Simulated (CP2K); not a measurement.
# C2H9BSi2 (SMILES [SiH3]C1BC[SiH2]1): GFN2-xTB

What is the vertical ionisation energy of C2H9BSi2 at GFN2-xTB? 

The results are computed with CP2K 2026.2.

### Step 1. Starting point

The species is C2H9BSi2 (14 atoms), meant as a singlet with charge 0. As SMILES, `[SiH3]C1BC[SiH2]1`. The shape comes from a force field and isn't a relaxed structure.

Bond lengths: Si1–C2 1.828 Å, C2–B3 1.630 Å, B3–C4 1.695 Å, C2–Si5 1.833 Å, C4–Si5 1.786 Å, Si1–H6 1.490 Å, Si1–H7 1.509 Å, Si1–H8 1.417 Å, C2–H9 1.102 Å, B3–H10 1.130 Å, C4–H11 1.043 Å, C4–H12 1.146 Å, Si5–H13 1.478 Å, Si5–H14 1.440 Å. Some angles: Si1–C2–B3 110.7°, Si1–C2–Si5 110.5°, B3–C2–Si5 98.4°, C2–B3–C4 86.1°, B3–C4–Si5 97.9°, C2–Si5–C4 77.6°, Si1–C2–H9 111.8°, B3–C2–H9 113.8°, Si5–C2–H9 110.9°, C2–Si1–H6 111.3°.

### Step 2. The energy at GFN2-xTB

File qs.inp:

```
&GLOBAL
   PROJECT qs
   RUN_TYPE ENERGY
   PRINT_LEVEL MEDIUM
&END GLOBAL

&FORCE_EVAL
   METHOD QUICKSTEP
   &DFT
      &QS
         METHOD XTB
         EPS_DEFAULT 1.0E-10
         &XTB
            GFN_TYPE TBLITE
            &TBLITE
               METHOD GFN2
            &END TBLITE
            CHECK_ATOMIC_CHARGES F
         &END XTB
      &END QS
      # no periodic images
      &POISSON
         PERIODIC NONE
         POISSON_SOLVER ANALYTIC
      &END POISSON
      &SCF
         SCF_GUESS ATOMIC
         EPS_SCF 1.0E-07
         MAX_SCF 150
         ADDED_MOS 2
         &DIAGONALIZATION
            ALGORITHM STANDARD
         &END DIAGONALIZATION
         &MIXING
            METHOD DIRECT_P_MIXING
            ALPHA 0.4
         &END MIXING
         &SMEAR ON
            METHOD FERMI_DIRAC
            ELECTRONIC_TEMPERATURE [K] 300
         &END SMEAR
      &END SCF
      &PRINT
         &MOMENTS
            PERIODIC F
            REFERENCE COM
            MAX_MOMENT 1
         &END MOMENTS
         &MO ON
            ENERGIES T
            OCCUPATION_NUMBERS T
            NDIGITS 6
            &EACH
               QS_SCF 0
            &END EACH
            ADD_LAST NUMERIC
         &END MO
         &HIRSHFELD OFF
         &END HIRSHFELD
      &END PRINT
   &END DFT
   # structure
   &SUBSYS
      # box in angstrom
      &CELL
         ABC 15.1 14.7 13.9
         PERIODIC NONE
      &END CELL
      &COORD
         Si    -1.243200     1.206700     0.785900
         C      0.025100     0.633000    -0.398800
         B     -0.526500    -0.633500    -1.263300
         C      0.735300    -1.516200    -0.555200
         Si     1.389200    -0.217500     0.482600
         H     -0.730700     2.324200     1.627200
         H     -2.390600     1.796200     0.003300
         H     -1.727100     0.159200     1.608800
         H      0.411100     1.459700    -1.017000
         H     -1.345800    -0.826800    -2.017800
         H      1.378500    -1.903200    -1.279200
         H      0.244100    -2.337000     0.075100
         H      1.073200    -0.394700     1.916000
         H      2.694600     0.220700     0.061400
      &END COORD
      &TOPOLOGY
         &CENTER_COORDINATES
         &END CENTER_COORDINATES
      &END TOPOLOGY
   &END SUBSYS
&END FORCE_EVAL
```

On the command line:

```console
$ OMP_NUM_THREADS=1 cp2k.psmp qs.inp > qs.out
```

What it wrote:

```text
CP2K| version string:                                       CP2K version 2026.2
[...]
 GLOBAL| Method name                                                        CP2K
[...]
 GLOBAL| Run type                                                         ENERGY
[...]
                             - Atoms:                                         14
[...]
                             - Spherical basis functions:                     39
[...]
 Number of electrons:                                                         28
[...]
  *** SCF run converged in    18 steps ***
[...]
  Fermi energy:                                                -0.27261383308690
[...]
 TB_DIPOLE| Moment [Debye]          0.81583123      -0.11402201       0.40520571
 TB_DIPOLE| Derivative [a.u.]       0.00000000       0.00000000       0.00000000
[...]
 ENERGY| Total FORCE_EVAL ( QS ) energy [hartree]            -13.464521497668025
[...]
```

It took 0.3 s on 1 thread of Arm Neoverse V1, shared host.

### Step 3. The doublet cation, same level

File job.inp:

```
&GLOBAL
  PROJECT_NAME job
  RUN_TYPE ENERGY
  PRINT_LEVEL MEDIUM
&END GLOBAL
&FORCE_EVAL
  METHOD Quickstep
  &DFT
    CHARGE 1
    MULTIPLICITY 2
    UKS T
    &QS
      METHOD XTB
      EPS_DEFAULT 1.0E-10
      &XTB
        GFN_TYPE TBLITE
        &TBLITE
          METHOD GFN2
        &END TBLITE
        CHECK_ATOMIC_CHARGES F
      &END XTB
    &END QS
    &POISSON
      PERIODIC NONE
      POISSON_SOLVER ANALYTIC
    &END POISSON
    &SCF
      SCF_GUESS ATOMIC
      EPS_SCF 1.0E-07
      MAX_SCF 150
      ADDED_MOS 8
      &DIAGONALIZATION
        ALGORITHM STANDARD
      &END DIAGONALIZATION
      &MIXING
        METHOD DIRECT_P_MIXING
        ALPHA 0.4
      &END MIXING
      &SMEAR ON
        METHOD FERMI_DIRAC
        ELECTRONIC_TEMPERATURE [K] 300
      &END SMEAR
    &END SCF
    &PRINT
      &MOMENTS
        PERIODIC F
        REFERENCE COM
        MAX_MOMENT 1
      &END MOMENTS
      &MO ON
        ENERGIES T
        OCCUPATION_NUMBERS T
        NDIGITS 6
        &EACH
          QS_SCF 0
        &END EACH
        ADD_LAST NUMERIC
      &END MO
      &HIRSHFELD OFF
      &END HIRSHFELD
    &END PRINT
  &END DFT
  &SUBSYS
    &CELL
      ABC 15.1 14.7 13.9
      PERIODIC NONE
    &END CELL
    &COORD
      Si    -1.243200     1.206700     0.785900
      C      0.025100     0.633000    -0.398800
      B     -0.526500    -0.633500    -1.263300
      C      0.735300    -1.516200    -0.555200
      Si     1.389200    -0.217500     0.482600
      H     -0.730700     2.324200     1.627200
      H     -2.390600     1.796200     0.003300
      H     -1.727100     0.159200     1.608800
      H      0.411100     1.459700    -1.017000
      H     -1.345800    -0.826800    -2.017800
      H      1.378500    -1.903200    -1.279200
      H      0.244100    -2.337000     0.075100
      H      1.073200    -0.394700     1.916000
      H      2.694600     0.220700     0.061400
    &END COORD
    &TOPOLOGY
      &CENTER_COORDINATES
      &END CENTER_COORDINATES
    &END TOPOLOGY
  &END SUBSYS
&END FORCE_EVAL
```

On the command line:

```console
$ OMP_NUM_THREADS=1 cp2k.psmp job.inp > job.out
```

What it wrote:

```text
CP2K| version string:                                       CP2K version 2026.2
[...]
 GLOBAL| Method name                                                        CP2K
[...]
 GLOBAL| Run type                                                         ENERGY
[...]
                             - Atoms:                                         14
[...]
                             - Spherical basis functions:                     39
[...]
 Number of electrons:                                                         14
[...]
  *** SCF run converged in    20 steps ***
[...]
  Fermi energy:                                                -0.54980667857223
[...]
 TB_DIPOLE| Moment [Debye]          0.65839278      -0.68448553      -0.03526590
 TB_DIPOLE| Derivative [a.u.]       0.00000000       0.00000000       0.00000000
[...]
 ENERGY| Total FORCE_EVAL ( QS ) energy [hartree]            -13.021851435652085
[...]
```

Run time: 0.34 s. Hardware: 1 thread of Arm Neoverse V1, shared host.

### Step 4. Summary of results

At GFN2-xTB:

| quantity | value |
| --- | --- |
| singlet C2H9BSi2: total energy | -13.46452 Eh |
| singlet C2H9BSi2: dipole moment (from atomic charges alone) | 0.92 D |
| singlet C2H9BSi2: HOMO energy | -9.26 eV |
| singlet C2H9BSi2: LUMO energy | -6.52 eV |
| singlet C2H9BSi2: HOMO–LUMO gap | 2.74 eV |
| doublet cation: total energy | -13.02185 Eh |
| doublet cation: HOMO energy (highest over α and β) | -15.09 eV |
| doublet cation: LUMO energy (lowest over α and β) | -14.83 eV |
| vertical ionisation energy (to the doublet cation) | 12.046 eV |

**Reading.** Removing an electron at fixed nuclei costs 12.05 eV (1162 kJ/mol). xTB total energies overstate such differences by several eV unless an empirical shift is taken off; none is applied here. The dipole (singlet C2H9BSi2) comes from point charges on the atoms alone, without atomic dipoles, so it is partial.
